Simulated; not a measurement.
# Zr4Sc3: a trial structure relaxed

Where does this trial cell of Zr4Sc3 go when cell and atoms are let free?

Computed with an electronic-structure code (DFT PBE, scalar-relativistic, plane waves, PAW, unless a step's input says otherwise).

## Step 1: The starting structure

Symmetry: Pm-3m, No. 221, cubic system. Conventional cell: a = 4.635 Å, b = 4.635 Å, c = 4.635 Å, α = 90.00°, β = 90.00°, γ = 90.00°. Around Zr (site symmetry m-3m) lie 6 Sc at 2.32 Å. Around Zr (site symmetry 4/mmm) lie 4 Sc at 2.32 Å. Sc (site symmetry 4/mmm) is surrounded by 6 Zr at 2.32 Å.

Structure file:

```cif
data_structure
_symmetry_space_group_name_H-M 'Pm-3m'
_symmetry_Int_Tables_number 221
_cell_length_a 4.6352
_cell_length_b 4.6352
_cell_length_c 4.6352
_cell_angle_alpha 90.000
_cell_angle_beta 90.000
_cell_angle_gamma 90.000
_cell_volume 99.58
loop_
_atom_site_label
_atom_site_type_symbol
_atom_site_symmetry_multiplicity
_atom_site_Wyckoff_symbol
_atom_site_fract_x
_atom_site_fract_y
_atom_site_fract_z
_atom_site_occupancy
Zr1 Zr 1 b 0.50000 0.50000 0.50000 1
Zr2 Zr 3 d 0.50000 0.00000 0.00000 1
Sc1 Sc 3 c 0.50000 0.50000 0.00000 1
```

A structure generator made this guess: species swapped into a database cell of W3N4 (Pm-3m, No. 221), with Sc on the W sites and Zr on the N sites. Its size is a rough estimate.

## Step 2: A first look at the guess

Input file input.yaml:

```yaml
crystal:
  lattice:
    - [4.6351587, 0.0, 0.0]
    - [0.0, 4.6351587, 0.0]
    - [0.0, 0.0, 4.6351587]
  atoms:
    - { symbol: Zr, position: [0.5, 0.5, 0.5] }
    - { symbol: Zr, position: [0.5, 0.0, 0.0] }
    - { symbol: Zr, position: [0.0, 0.5, 0.0] }
    - { symbol: Zr, position: [0.0, 0.0, 0.5] }
    - { symbol: Sc, position: [0.5, 0.5, 0.0] }
    - { symbol: Sc, position: [0.0, 0.5, 0.5] }
    - { symbol: Sc, position: [0.5, 0.0, 0.5] }
basis:
  ecutwfc: 420
kpoints:
  mp_grid: { grid: [4, 4, 4] }
hamiltonian:
  xc: pbe
scf:
  occupations: { method: gaussian, width: 0.1 }
  lower_state_search: "off"
output:
  forces: true
  stress: true
  eigenvalues: true
```

Started as:

```console
> dft run input.yaml --threads 1 --pin off --max-ram 2048MiB --backend cpu --events-out ev --progress --plain --runs-dir out
```

Output (excerpt; [...] marks lines left out):

```text
[...]
SCF converged after 7 iterations
Free energy (F): -23121.475255 eV
[...]
E sigma→0 (E₀):  -23121.452659 eV
Entropy (-TS):   -0.045192 eV (-6.456 meV/atom)
Fermi energy:    20.648333 eV
[...]
--- Forces (eV/Å), atoms counted from 1 ---
  atom   1  Zr     0.00000000    -0.00000000     0.00000000
  atom   2  Zr     0.00000000    -0.00000000     0.00000000
  atom   3  Zr     0.00000000     0.00000000     0.00000000
  atom   4  Zr     0.00000000     0.00000000     0.00000000
  atom   5  Sc     0.00000000    -0.00000000     0.00000000
  atom   6  Sc     0.00000000     0.00000000     0.00000000
  atom   7  Sc     0.00000000    -0.00000000     0.00000000
[...]
--- Stress (GPa, compression-positive) ---
       86.791476       0.000000      -0.000000
       -0.000000      86.791476       0.000000
        0.000000       0.000000      86.791476
  P = ⅓ Tr σ = 86.7915 GPa (867.915 kbar)
--- Band table (eV; the first three rows and the last of 10) ---
[...]
```

Wall time 2.9 s (1 thread of Arm Neoverse V2, shared host); peak memory 0.37 GiB.

Read-out: pressure 86.8 GPa, largest force 0.00 eV/Å, gap on this mesh none (metal). A cheap, loose relaxation comes first.

## Step 3: Rough relaxation on the coarse mesh

Changes to input.yaml since step 2:

```diff
@@ -26 +26,6 @@
   eigenvalues: true
+relax:
+  adjacent_minimum: "off"
+  f_tol: 0.04
+  max_steps: 70
+  cell: { stress_tol: 0.4 }
```

Started as:

```console
> dft run input.yaml --threads 1 --pin off --max-ram 2048MiB --backend cpu --events-out ev --progress --plain --runs-dir out
```

Output:

```text
Warning: RAYON_NUM_THREADS=1 ignored (pool sized by the plan → 1); use --threads N
Engine: dft, aarch64-unknown-linux-gnu
Pseudopotentials: kind: paw
Pseudopotential: Zr, paw, valence charge 12, recommended cutoff 420 eV (normal), Zr.paw
Pseudopotential: Sc, paw, valence charge 11, recommended cutoff 420 eV (normal), Sc.paw
Functional definition: PBE
  parameter kappa = 0.804
  parameter beta = 0.06672455060314922
  exchange = pbe_x(kappa = kappa, mu = beta*pi^2/3)
  correlation = pbe_c(beta = beta)
Crystal: 7 atoms, lattice volume = 99.585 Å³
Basis set: ecut = 420 eV, 1935 PW (Γ), exchange–correlation on 64×64×64 points (8 copies of the dense FFT grid, shifted against one another)
Bands: 49, of which v1, the nominal top of the filled ones, is band 41 counted from 1 (40 counted from 0)
Symmetry: 48 space group operations
Space group: Pm-3m (ITA 221), of the structure as read, at distance tolerance 4.6e-5 Å
k-points: 10 of 64
Non-local potential: Zr, projectors of the file, l = 0: 3, l = 1: 2, l = 2: 2, l = 3: 2
Non-local potential: Sc, projectors of the file, l = 0: 3, l = 1: 2, l = 2: 3, l = 3: 1
PAW form: soft (Blöchl's): semilocal exchange-correlation on the pseudo side does not see the compensation charge
PAW one-centre angular grid: Zr, 590 points (default); XC on 64 Gauss nodes
PAW one-centre angular grid: Sc, 590 points (default); XC on 64 Gauss nodes
Initial density: superposition of atomic densities (neutral atoms: chi_scale 0, normalization atom), corrected by the library's trained network
Initial wavefunctions: pseudopotential atomic-orbital guess
Functional: x = pbe(κ = 0.804, μ = 0.2195149727645171), c = pbe(β = 0.06672455060314922)
SCF iter   1: F=—  HF=-23121.521543 eV  |F-HF|=—  |Δ(HF+E_count)|=         —  Δρ=1.79e-2  dr2=2.90e-1  ethr=1.77e-3  ⟨swp⟩=4.8  Hψ=1846  notcnv=0
preconditioner: auto → Kerker (q_TF=auto, 2.636 Å⁻¹)  [metal: Δε(μ)=0.061 eV  Ē_g=18.877 eV  σ=0.100 eV  W_gap=0.33  n_scr=26 (ndim 8)  ℏωp=30.5 eV  f_vac=0.000  D(μ)=8.58/eV (n_scr^D=92)]
SCF iter   2: F=—  HF=-23121.479753 eV  |F-HF|=—  |Δ(HF+E_count)|=   4.18e-2  Δρ=9.17e-3  dr2=6.42e-2  ethr=3.59e-4  ⟨swp⟩=2.0  Hψ=690  notcnv=0  defer=17
SCF iter   3: F=—  HF=-23121.474515 eV  |F-HF|=—  |Δ(HF+E_count)|=   5.24e-3  Δρ=1.58e-3  dr2=1.26e-3  ethr=7.92e-5  ⟨swp⟩=2.8  Hψ=879  notcnv=0  defer=18
SCF iter   4: F=—  HF=-23121.474831 eV  |F-HF|=—  |Δ(HF+E_count)|=   3.17e-4  Δρ=2.73e-4  dr2=3.79e-5  ethr=1.55e-6  ⟨swp⟩=2.4  Hψ=727  notcnv=0  defer=18
SCF iter   5: F=—  HF=-23121.475255 eV  |F-HF|=—  |Δ(HF+E_count)|=   4.24e-4  Δρ=4.81e-5  dr2=1.53e-6  ethr=4.68e-8  ⟨swp⟩=2.8  Hψ=842  notcnv=0  defer=20
SCF iter   6: F=—  HF=-23121.475255 eV  |F-HF|=—  |Δ(HF+E_count)|=   2.39e-7  Δρ=1.08e-5  dr2=1.00e-7  ethr=1.23e-10  ⟨swp⟩=10.6  Hψ=2380  notcnv=0
SCF iter   7: F=-23121.475255 eV  HF=-23121.475255 eV  |F-HF|=1.06e-9  |Δ(HF+E_count)|=   3.31e-9  Δρ=2.19e-6  dr2=5.18e-9  ethr=1.23e-10  ⟨swp⟩=4.0  Hψ=1414  notcnv=0
SCF 1 converged in 7 iterations: F = -23121.475255 eV  dr2 = 5.18e-9
relax step   1: F+E_penalty+E_count = -23121.47525509 eV  Δ(F+E_penalty+E_count) = +0.000e0 eV  max|allowed force component| = 3.561e-29 eV/Å  Δτ_max = 0.0000 Å  P = +86.791 GPa  Ω = 99.585 Å³  (7 SCF iters, dr2 threshold 1.00e-7 eV, accepted)
Crystal: 7 atoms, lattice volume = 114.871 Å³
Basis set: ecut = 420 eV, 2205 PW (Γ), exchange–correlation on 64×64×64 points (8 copies of the dense FFT grid, shifted against one another)
Initial density: handed on by an earlier stage of this run
Initial wavefunctions: those handed on with the density
iter 1 solved again at ethr=2.78e-3 eV; its pass at ethr=3.10e-3 eV (dr2=2.25e0 eV) is discarded
SCF iter   1: F=—  HF=-23128.224716 eV  |F-HF|=—  |Δ(HF+E_count)|=         —  Δρ=2.43e-2  dr2=2.30e0  ethr=2.78e-3  ⟨swp⟩=1.0  Hψ=2288  notcnv=0
preconditioner: auto → Kerker (q_TF=auto, 2.574 Å⁻¹)  [metal: Δε(μ)=0.040 eV  Ē_g=3.056 eV  σ=0.100 eV  W_gap=0.22  n_scr=26 (ndim 8)  ℏωp=17.3 eV  f_vac=0.000  D(μ)=10.43/eV (n_scr^D=122)]
SCF iter   2: F=—  HF=-23128.004112 eV  |F-HF|=—  |Δ(HF+E_count)|=   2.21e-1  Δρ=1.13e-2  dr2=6.18e-1  ethr=2.78e-3  ⟨swp⟩=2.1  Hψ=583  notcnv=0
SCF iter   3: F=—  HF=-23127.914344 eV  |F-HF|=—  |Δ(HF+E_count)|=   8.98e-2  Δρ=2.45e-3  dr2=1.99e-2  ethr=7.63e-4  ⟨swp⟩=2.2  Hψ=671  notcnv=0
SCF iter   4: F=—  HF=-23127.910243 eV  |F-HF|=—  |Δ(HF+E_count)|=   4.10e-3  Δρ=9.00e-4  dr2=1.43e-3  ethr=2.45e-5  ⟨swp⟩=1.9  Hψ=609  notcnv=0  defer=1
SCF iter   5: F=—  HF=-23127.909867 eV  |F-HF|=—  |Δ(HF+E_count)|=   3.76e-4  Δρ=2.31e-4  dr2=1.03e-4  ethr=1.76e-6  ⟨swp⟩=2.0  Hψ=596  notcnv=0  defer=1
SCF iter   6: F=—  HF=-23127.910733 eV  |F-HF|=—  |Δ(HF+E_count)|=   8.66e-4  Δρ=6.22e-5  dr2=4.02e-6  ethr=1.27e-7  ⟨swp⟩=2.0  Hψ=578  notcnv=0  defer=1
SCF iter   7: F=-23127.910732 eV  HF=-23127.910733 eV  |F-HF|=1.11e-7  |Δ(HF+E_count)|=   1.72e-7  Δρ=1.36e-5  dr2=2.50e-7  ethr=8.64e-10  ⟨swp⟩=7.6  Hψ=1932  notcnv=0
SCF 2 converged in 7 iterations: F = -23127.910732 eV  dr2 = 2.50e-7
relax step   2: F+E_penalty+E_count = -23127.91073240 eV  Δ(F+E_penalty+E_count) = -6.435e0 eV  max|allowed force component| = 1.166e-28 eV/Å  Δτ_max = 0.0000 Å  P = +51.325 GPa  Ω = 114.871 Å³  energy of the carried Pulay correction = -7.230e-3 eV  (7 SCF iters, dr2 threshold 7.00e-7 eV, accepted)
Crystal: 7 atoms, lattice volume = 131.646 Å³
Basis set: ecut = 420 eV, 2553 PW (Γ), exchange–correlation on 64×64×64 points (8 copies of the dense FFT grid, shifted against one another)
iter 1 solved again at ethr=1.84e-3 eV; its pass at ethr=3.10e-3 eV (dr2=1.49e0 eV) is discarded
SCF iter   1: F=—  HF=-23132.188641 eV  |F-HF|=—  |Δ(HF+E_count)|=         —  Δρ=1.80e-2  dr2=1.55e0  ethr=1.84e-3  ⟨swp⟩=1.1  Hψ=2304  notcnv=0
preconditioner: auto → Kerker (q_TF=auto, 2.516 Å⁻¹)  [metal: Δε(μ)=0.015 eV  Ē_g=2.711 eV  σ=0.100 eV  W_gap=0.08  n_scr=32 (ndim 8)  ℏωp=16.2 eV  f_vac=0.000  D(μ)=11.72/eV (n_scr^D=146)]
SCF iter   2: F=—  HF=-23132.042147 eV  |F-HF|=—  |Δ(HF+E_count)|=   1.46e-1  Δρ=7.76e-3  dr2=3.53e-1  ethr=1.84e-3  ⟨swp⟩=2.1  Hψ=642  notcnv=0
SCF iter   3: F=—  HF=-23131.992943 eV  |F-HF|=—  |Δ(HF+E_count)|=   4.92e-2  Δρ=1.87e-3  dr2=1.59e-2  ethr=4.36e-4  ⟨swp⟩=2.1  Hψ=667  notcnv=0
SCF iter   4: F=—  HF=-23131.989757 eV  |F-HF|=—  |Δ(HF+E_count)|=   3.19e-3  Δρ=5.67e-4  dr2=7.38e-4  ethr=1.96e-5  ⟨swp⟩=2.0  Hψ=591  notcnv=0
SCF iter   5: F=—  HF=-23131.989591 eV  |F-HF|=—  |Δ(HF+E_count)|=   1.66e-4  Δρ=1.76e-4  dr2=7.00e-5  ethr=9.11e-7  ⟨swp⟩=2.0  Hψ=602  notcnv=0
SCF iter   6: F=—  HF=-23131.990423 eV  |F-HF|=—  |Δ(HF+E_count)|=   8.32e-4  Δρ=4.86e-5  dr2=3.38e-6  ethr=8.64e-8  ⟨swp⟩=2.0  Hψ=602  notcnv=0
SCF iter   7: F=-23131.990423 eV  HF=-23131.990423 eV  |F-HF|=1.48e-7  |Δ(HF+E_count)|=   8.45e-9  Δρ=1.37e-5  dr2=3.35e-7  ethr=8.64e-10  ⟨swp⟩=7.3  Hψ=1821  notcnv=0
SCF 3 converged in 7 iterations: F = -23131.990423 eV  dr2 = 3.35e-7
relax step   3: F+E_penalty+E_count = -23131.99042300 eV  Δ(F+E_penalty+E_count) = -4.080e0 eV  max|allowed force component| = 4.207e-29 eV/Å  Δτ_max = 0.0000 Å  P = +28.569 GPa  Ω = 131.646 Å³  energy of the carried Pulay correction = -1.407e-2 eV  (7 SCF iters, dr2 threshold 7.00e-7 eV, accepted)
[... 12 lines left out ...]
relax step   4: F+E_penalty+E_count = -23134.28311725 eV  Δ(F+E_penalty+E_count) = -2.293e0 eV  max|allowed force component| = 1.157e-28 eV/Å  Δτ_max = 0.0000 Å  P = +12.886 GPa  Ω = 149.979 Å³  energy of the carried Pulay correction = -2.052e-2 eV  (7 SCF iters, dr2 threshold 7.00e-7 eV, accepted)
[... 12 lines left out ...]
relax step   5: F+E_penalty+E_count = -23135.15369114 eV  Δ(F+E_penalty+E_count) = -8.706e-1 eV  max|allowed force component| = 2.083e-29 eV/Å  Δτ_max = 0.0000 Å  P = +2.320 GPa  Ω = 169.287 Å³  energy of the carried Pulay correction = -2.640e-2 eV  (7 SCF iters, dr2 threshold 7.00e-7 eV, accepted)
[... 11 lines left out ...]
relax step   6: F+E_penalty+E_count = -23135.18901058 eV  Δ(F+E_penalty+E_count) = -3.532e-2 eV  max|allowed force component| = 3.172e-29 eV/Å  Δτ_max = 0.0000 Å  P = -0.283 GPa  Ω = 175.206 Å³  energy of the carried Pulay correction = -2.804e-2 eV  (6 SCF iters, dr2 threshold 7.00e-7 eV, accepted)
[... 12 lines left out ...]
relax step   7: F+E_penalty+E_count = -23135.43593375 eV  Δ(F+E_penalty+E_count) = -2.469e-1 eV  max|allowed force component| = 1.409e-29 eV/Å  Δτ_max = 0.0000 Å  P = +1.945 GPa  Ω = 175.206 Å³  stress off target by 1.95e0 GPa  SCF on the basis re-selected at this cell (its energy is not comparable with the rows above)  (7 SCF iters)
[... 12 lines left out ...]
relax step   8: F+E_penalty+E_count = -23135.47063943 eV  Δ(F+E_penalty+E_count) = -3.471e-2 eV  max|allowed force component| = 1.493e-29 eV/Å  Δτ_max = 0.0000 Å  P = +0.536 GPa  Ω = 179.813 Å³  energy of the carried Pulay correction = -5.877e-4 eV  (6 SCF iters, dr2 threshold 7.00e-7 eV, accepted)
[... 12 lines left out ...]
relax step   9: F+E_penalty+E_count = -23135.47355920 eV  Δ(F+E_penalty+E_count) = -2.920e-3 eV  max|allowed force component| = 1.216e-28 eV/Å  Δτ_max = 0.0000 Å  P = +0.022 GPa  Ω = 181.631 Å³  energy of the carried Pulay correction = -8.158e-4 eV  (6 SCF iters, dr2 threshold 7.00e-7 eV, accepted)
iter 1 solved again at ethr=1.54e-7 eV; its pass at ethr=3.10e-3 eV (dr2=1.25e-4 eV) is discarded
SCF iter   1: F=—  HF=-23135.474567 eV  |F-HF|=—  |Δ(HF+E_count)|=         —  Δρ=5.04e-5  dr2=5.24e-7  ethr=1.54e-7  ⟨swp⟩=4.6  Hψ=3630  notcnv=0
preconditioner: auto → Kerker (q_TF=auto, 2.385 Å⁻¹)  [metal: Δε(μ)=0.010 eV  Ē_g=2.071 eV  σ=0.100 eV  W_gap=0.05  n_scr=32 (ndim 8)  ℏωp=13.8 eV  f_vac=0.000  D(μ)=16.56/eV (n_scr^D=202)]
SCF iter   2: F=—  HF=-23135.474341 eV  |F-HF|=—  |Δ(HF+E_count)|=   2.26e-4  Δρ=2.61e-5  dr2=1.49e-7  ethr=6.47e-10  ⟨swp⟩=2.8  Hψ=951  notcnv=0
iter 3 did not close the SCF: its close was put off for the readings that it lacked (scf_convergence_deferred on its scf_iter line)
SCF iter   3: F=-23135.474342 eV  HF=-23135.474342 eV  |F-HF|=2.72e-9  |Δ(HF+E_count)|=   1.38e-6  Δρ=2.19e-6  dr2=4.14e-9  ethr=1.84e-10  ⟨swp⟩=2.9  Hψ=933  notcnv=0
iter 4 did not close the SCF: its close was put off for the readings that it lacked (scf_convergence_deferred on its scf_iter line)
SCF iter   4: F=-23135.474342 eV  HF=-23135.474342 eV  |F-HF|=1.06e-10  |Δ(HF+E_count)|=   3.34e-9  Δρ=5.40e-7  dr2=1.09e-9  ethr=5.11e-12  ⟨swp⟩=2.0  Hψ=560  notcnv=0
iter 5 did not close the SCF: its close was put off for the readings that it lacked (scf_convergence_deferred on its scf_iter line)
SCF iter   5: F=-23135.474342 eV  HF=-23135.474342 eV  |F-HF|=2.55e-11  |Δ(HF+E_count)|=  1.56e-10  Δρ=1.99e-7  dr2=1.46e-10  ethr=1.34e-12  ⟨swp⟩=2.0  Hψ=563  notcnv=0
SCF iter   6: F=-23135.474342 eV  HF=-23135.474342 eV  |F-HF|=0.00e0  |Δ(HF+E_count)|=    0.00e0  Δρ=6.09e-8  dr2=1.37e-11  ethr=1.00e-12  ⟨swp⟩=2.5  Hψ=1177  notcnv=0
SCF 10 converged in 6 iterations: F = -23135.474342 eV  dr2 = 1.37e-11
relax step  10: F+E_penalty+E_count = -23135.47434221 eV  Δ(F+E_penalty+E_count) = -7.830e-4 eV  max|allowed force component| = 6.656e-29 eV/Å  Δτ_max = 0.0000 Å  P = +0.021 GPa  Ω = 181.631 Å³  stress off target by 2.11e-2 GPa  SCF on the basis re-selected at this cell (its energy is not comparable with the rows above)  (6 SCF iters)
basis re-selected at this cell: Δ(F+E_penalty+E_count) = -7.830e-4 eV, ΔP = -0.001 GPa vs the last step (what re-selecting the basis moved, of the pressure what is left beyond the Pulay correction that the steps carried, after the strain that the cell walked since its last selection, with what the two solves' SCF thresholds leave and, on support functions, any second-order correction that the steps lacked; it is no measure of the basis error at this ecutwfc). This SCF's stress stands 2.11e-2 GPa from its target on what of the cell is left free (relax.cell.stress_tol is 4.00e-1 GPa) and its largest allowed force component is 6.66e-29 eV/Å (relax.f_tol is 4.00e-2 eV/Å): within both
SCF converged after 6 iterations
Free energy (F): -23135.474342 eV
Harris-Foulkes:  -23135.474342 eV  (|F-HF|=0.00e0)
Internal energy: -23135.391557 eV  (E = F + TS)
E sigma→0 (E₀):  -23135.432950 eV
Entropy (-TS):   -0.082785 eV (-11.826 meV/atom)
Fermi energy:    10.494861 eV
--- Per-component energies (eV) ---
  E_band       = -1006.782292
  E_kinetic    = 2116.816450
  E_local      = -5899.810343  (includes V_loc(G=0)·N_el)
  E_nonlocal   = 585.619542
  E_hartree    = 2006.757669
  E_xc         = -954.854132
  E_vxc        = -1145.120089  (∫ρ·V_xc dr)
  E_paw        = -14688.192996  (= ΣΔE_a)
  E_vpaw       = -677.803380  (= ΣTr[D̂ρ^β])
  E_aug_tail   = 0.000138  (compensation charges beyond the density's cutoff)
  E_ewald      = -6301.727884
  E_smearing   = -0.082785  (= −TS)
  E_closure    = -0.000000  (closes the sum)
  Σ components = -23135.474342   (vs F -23135.474342, Δ=0.00e0)
--- Forces (eV/Å), atoms counted from 1 ---
  atom   1  Zr    -0.00000000     0.00000000     0.00000000
  atom   2  Zr    -0.00000000    -0.00000000    -0.00000000
  atom   3  Zr    -0.00000000    -0.00000000     0.00000000
  atom   4  Zr     0.00000000     0.00000000    -0.00000000
  atom   5  Sc     0.00000000     0.00000000    -0.00000000
  atom   6  Sc    -0.00000000    -0.00000000    -0.00000000
  atom   7  Sc     0.00000000     0.00000000     0.00000000
  max |Σ_I F_I| component: 5.36e-29 eV/Å
--- Stress (GPa, compression-positive) ---
        0.021062      -0.000000       0.000000
       -0.000000       0.021062       0.000000
        0.000000       0.000000       0.021062
  P = ⅓ Tr σ = 0.0211 GPa (0.211 kbar)
--- Band table (eV; the first three rows and the last of 10) ---
  k-point 0: bands = ["-38.5717", "-38.5224", "-38.5224", "-38.2358", "-38.1965", "-38.1965", "-37.9989", "-17.3535", "-17.3535", "-17.3535", "-17.2593", "-17.2593", "-17.2593", "-17.1529", "-17.1529", "-17.1529", "-16.6228", "-16.6228", "-16.6228", "-16.1698", "-16.1698", "-16.1698", "-16.1580", "-16.1580", "-16.1580", "-15.9135", "-15.9135", "-15.9135", "5.6701", "8.1474", "8.1474", "8.1474", "8.7039", "8.7039", "9.1752", "9.5562", "9.5562", "9.8947", "9.8947", "9.8947", "10.1405", "10.4683", "10.4683", "10.7959", "10.9472", "10.9472", "10.9472", "13.1592", "13.1592"]
  k-point 1: bands = ["-38.5612", "-38.5265", "-38.5153", "-38.2358", "-38.2041", "-38.1926", "-38.0104", "-17.3377", "-17.3377", "-17.2620", "-17.2620", "-17.2235", "-17.1626", "-17.1626", "-17.1319", "-17.0555", "-16.6260", "-16.6260", "-16.6216", "-16.3111", "-16.3015", "-16.1675", "-16.1675", "-16.1588", "-16.1588", "-16.0342", "-15.9167", "-15.9167", "6.0419", "8.2044", "8.2880", "8.4441", "8.4441", "9.0790", "9.3910", "9.6312", "9.6451", "9.8726", "10.0772", "10.0772", "10.1917", "10.4774", "10.4774", "10.5300", "10.5706", "10.7739", "11.2583", "12.5593", "12.5593"]
  k-point 2: bands = ["-38.5408", "-38.5404", "-38.5079", "-38.2388", "-38.2122", "-38.1844", "-38.0233", "-17.3156", "-17.3156", "-17.2706", "-17.2706", "-17.1726", "-17.1726", "-16.9986", "-16.9697", "-16.9300", "-16.6292", "-16.6292", "-16.6113", "-16.5195", "-16.5111", "-16.1884", "-16.1647", "-16.1647", "-16.1600", "-16.1600", "-15.9201", "-15.9201", "6.8476", "7.2075", "8.4953", "9.1312", "9.1312", "9.3354", "9.3773", "9.3773", "9.5027", "9.7523", "9.8316", "9.9443", "10.3201", "10.5815", "10.7425", "10.9106", "10.9106", "11.3604", "11.5089", "11.5089", "11.7789"]
  k-point 9: bands = ["-38.5105", "-38.5105", "-38.5105", "-38.2143", "-38.2143", "-38.2143", "-38.0803", "-17.0028", "-16.9715", "-16.9715", "-16.9438", "-16.9438", "-16.9438", "-16.9225", "-16.9225", "-16.9225", "-16.6901", "-16.6088", "-16.6088", "-16.5512", "-16.5512", "-16.5512", "-16.5013", "-16.5013", "-16.5013", "-16.1973", "-16.1973", "-16.1973", "8.2399", "8.4583", "8.4583", "8.4583", "9.3545", "9.3545", "9.3545", "9.5233", "10.9595", "10.9595", "11.0093", "11.0093", "11.0093", "11.1777", "11.1777", "11.1777", "12.0072", "12.0072", "12.0072", "12.4468", "12.4468"]
--- Relaxed structure (8 steps of the walk, 8 accepted, 2 SCFs on fresh bases) ---
  F+E_penalty+E_count = -23135.47434221 eV   max|allowed force component| = 6.656e-29 eV/Å   (the final SCF, on the basis selected at the relaxed cell)
  cell:  # Å, volume = 181.6311 Å³
    - [5.663220001129793, -1.219802651219282e-33, -1.861732279574328e-33]
    - [-5.3284531992453856e-33, 5.663220001129793, -2.567906592516314e-34]
    - [-1.861732279574328e-33, -2.567906592516314e-34, 5.663220001129792]
  atoms:
    - { symbol: Zr, position: [0.49999999999999994, 0.49999999999999994, 0.49999999999999994] }
    - { symbol: Zr, position: [0.49999999999999994, 2.484110635218194e-37, -1.642387195597376e-38] }
    - { symbol: Zr, position: [-5.661405299704857e-37, 0.49999999999999994, 1.0627211247939522e-38] }
    - { symbol: Zr, position: [-5.661405290596075e-37, -8.634609159264141e-38, 0.49999999999999994] }
    - { symbol: Sc, position: [0.49999999999999994, 0.49999999999999994, -9.661101174319529e-39] }
    - { symbol: Sc, position: [7.632269804021153e-38, 0.49999999999999994, 0.49999999999999994] }
    - { symbol: Sc, position: [0.49999999999999994, -3.9006695777130424e-38, 0.49999999999999994] }
```

It took 39 s on 1 thread of Arm Neoverse V2, shared host; peak memory 0.45 GiB.

Step by step:

```
step  E - E(step 1) (eV/cell)  largest force component (eV/Å)  pressure (GPa)  volume (Å³)
   1                   0.0000                          0.0000           86.79        99.58
   2                  -6.4355                          0.0000           51.32       114.87
   3                 -10.5152                          0.0000           28.57       131.65
   4                 -12.8079                          0.0000           12.89       149.98
   5                 -13.6784                          0.0000            2.32       169.29
   6                 -13.7138                          0.0000           -0.28       175.21
   7                 -13.9607                          0.0000            1.95       175.21
   8                 -13.9954                          0.0000            0.54       179.81
   9                 -13.9983                          0.0000            0.02       181.63
  10                 -13.9991                          0.0000            0.02       181.63
```

Step 1 is the start. Steps 7, 10 each repeat the geometry before them on a plane-wave basis chosen anew, so the energy can jump there without any move.

|  | before | after | change |
| --- | --- | --- | --- |
| a (Å) | 4.635 | 5.663 | +22.2 % |
| b (Å) | 4.635 | 5.663 | +22.2 % |
| c (Å) | 4.635 | 5.663 | +22.2 % |
| volume (Å³/atom) | 14.23 | 25.95 | +82.4 % |
| shortest distance (Å) | 2.318 | 2.832 | +22.2 % |
| space group (0.01 Å) | Pm-3m | Pm-3m | same |

Forces and stress were held to the start's 48 operations: a distortion of lower symmetry was not tested.

(Part 1 of 4 ends here.)
